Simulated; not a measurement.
# CuRh2 (element-swapped structure): how the settings move a relaxation, part 3 of 3

Aim: see which settings change the result for CuRh2 (element-swapped structure), by how much, and at what cost.

Reference level DFT PBE, plane waves, PAW, scalar-relativistic, no spin polarisation.

### 7 The same system, input altered

Input file input.yaml:

```yaml
crystal:
  lattice:
    - [0.0, 3.386182, 3.386182]
    - [3.386182, 0.0, 3.386182]
    - [3.386182, 3.386182, 0.0]
  atoms:
    - { symbol: Rh, position: [0.625, 0.625, 0.625] }
    - { symbol: Rh, position: [0.125, 0.625, 0.625] }
    - { symbol: Rh, position: [0.625, 0.625, 0.125] }
    - { symbol: Rh, position: [0.625, 0.125, 0.625] }
    - { symbol: Cu, position: [0.0, 0.0, 0.0] }
    - { symbol: Cu, position: [0.25, 0.25, 0.25] }
  symmetry: { tolerance: 0.0003 }
kpoints:
  mp_grid: { grid: [1, 1, 1], shift: [0, 0, 0] }
magnetization:
  spin_polarized: false
scf:
  occupations: { method: gaussian, width: 0.0735 }
  max_iter: 100
hamiltonian:
  pseudopotentials: { kind: paw }
  xc: pbe
basis:
  ecutwfc: 420
output:
  forces: true
  stress: true
  eigenvalues: true
relax:
  max_steps: 40
  cell: {}
```

Launch:

```bash
$ dft run input.yaml --threads 1 --pin off --max-ram 2560MiB --backend cpu --events-out ev --progress --plain --runs-dir out
```

Log (excerpt; [...] marks lines left out):

```text
Warning: RAYON_NUM_THREADS=1 ignored (pool sized by the plan → 1); use --threads N
[...]
Pseudopotentials: kind: paw
Pseudopotential: Rh, paw, valence charge 17, recommended cutoff 420 eV (normal), Rh.paw
Pseudopotential: Cu, paw, valence charge 19, recommended cutoff 420 eV (normal), Cu.paw
Functional definition: PBE
[...]
Crystal: 6 atoms, lattice volume = 77.653 Å³
[...]
  atoms:
    - { symbol: Rh, position: [0.6249999999999998, 0.6249999999999998, 0.6249999999999998] }
    - { symbol: Rh, position: [0.125, 0.6249999999999998, 0.6249999999999998] }
    - { symbol: Rh, position: [0.6249999999999998, 0.6249999999999998, 0.125] }
    - { symbol: Rh, position: [0.6249999999999998, 0.125, 0.6249999999999998] }
    - { symbol: Cu, position: [3.5204466329459166e-34, 1.1765047165612953e-33, 1.0205761980246842e-34] }
    - { symbol: Cu, position: [0.24999999999999997, 0.24999999999999997, 0.24999999999999997] }
```

Run time: 6.3 s. Hardware: 1 thread of Arm Neoverse V2, shared host; peak memory 0.31 GiB.

### 8 Checking the result

The program finished normally. Convergence says nothing about whether the input makes sense.

Look at the input: kpoints.mp_grid.grid is [1, 1, 1]. Band dispersion is ignored when only one k-point is used.

To undo it: set kpoints.mp_grid.grid to [5, 5, 5].

Changing the k-point mesh moves the energy by +1.14 eV/atom, and a gap of 0.22 eV opens on the mesh and the final volume goes from 90.84 to 102.31 Å³. The energy is not variational in the mesh, so the sign tells nothing. A gap read on a mesh depends on which points the mesh holds, and a coarse mesh shifts the density too. Cost: 6.3 s against 23 s.

### 9 Side by side

The summary covers parts 1 to 3.

| run | ending | energy change | pressure (GPa) | gap (eV) | abs. moment (μB) | force (eV/Å) | cycles | time |
| --- | --- | --- | --- | --- | --- | --- | --- | --- |
| reference | converged | 0 | 0.0 | 0.00 | 0.00 | 0.00 | - | 23 s |
| 1: mp_grid.shift [0.5, 0.5, 0.5], spin_polarized true | converged | -2.5 meV/atom | 0.0 | - | 1.82 | 0.00 | - | 2.5 min |
| 2: mixing.algorithm broyden, mixing.beta 0.9 | converged | 0.0 meV/atom | 0.0 | 0.00 | 0.00 | 0.00 | - | 26 s |
| 3: pseudopotentials.kind nc, pseudopotentials.accuracy standard | not converged | - | - | - | - | - | - | 1.8 min |
| 4: mp_grid.grid [1, 1, 1] | converged | +1.14 eV/atom | 0.0 | 0.22 | 0.00 | 0.00 | - | 6.3 s |

Times don't compare one to one where runs were asked for different outputs or read a saved state (see the inputs); cycles may leave out searches for a lower state.

**Reading.** Of the converged runs whose energies compare with the reference's, «mp_grid.grid [1, 1, 1]» moves the energy most (+1.14 eV/atom) and «mixing.algorithm broyden, mixing.beta 0.9» least (0.0 meV/atom). 1 of the 4 altered inputs did not end normally.

The reference is no final answer either: it is run without spin, though an odd electron count or open d shells could carry moments; its mesh is coarse for a cell with so small a gap or none.
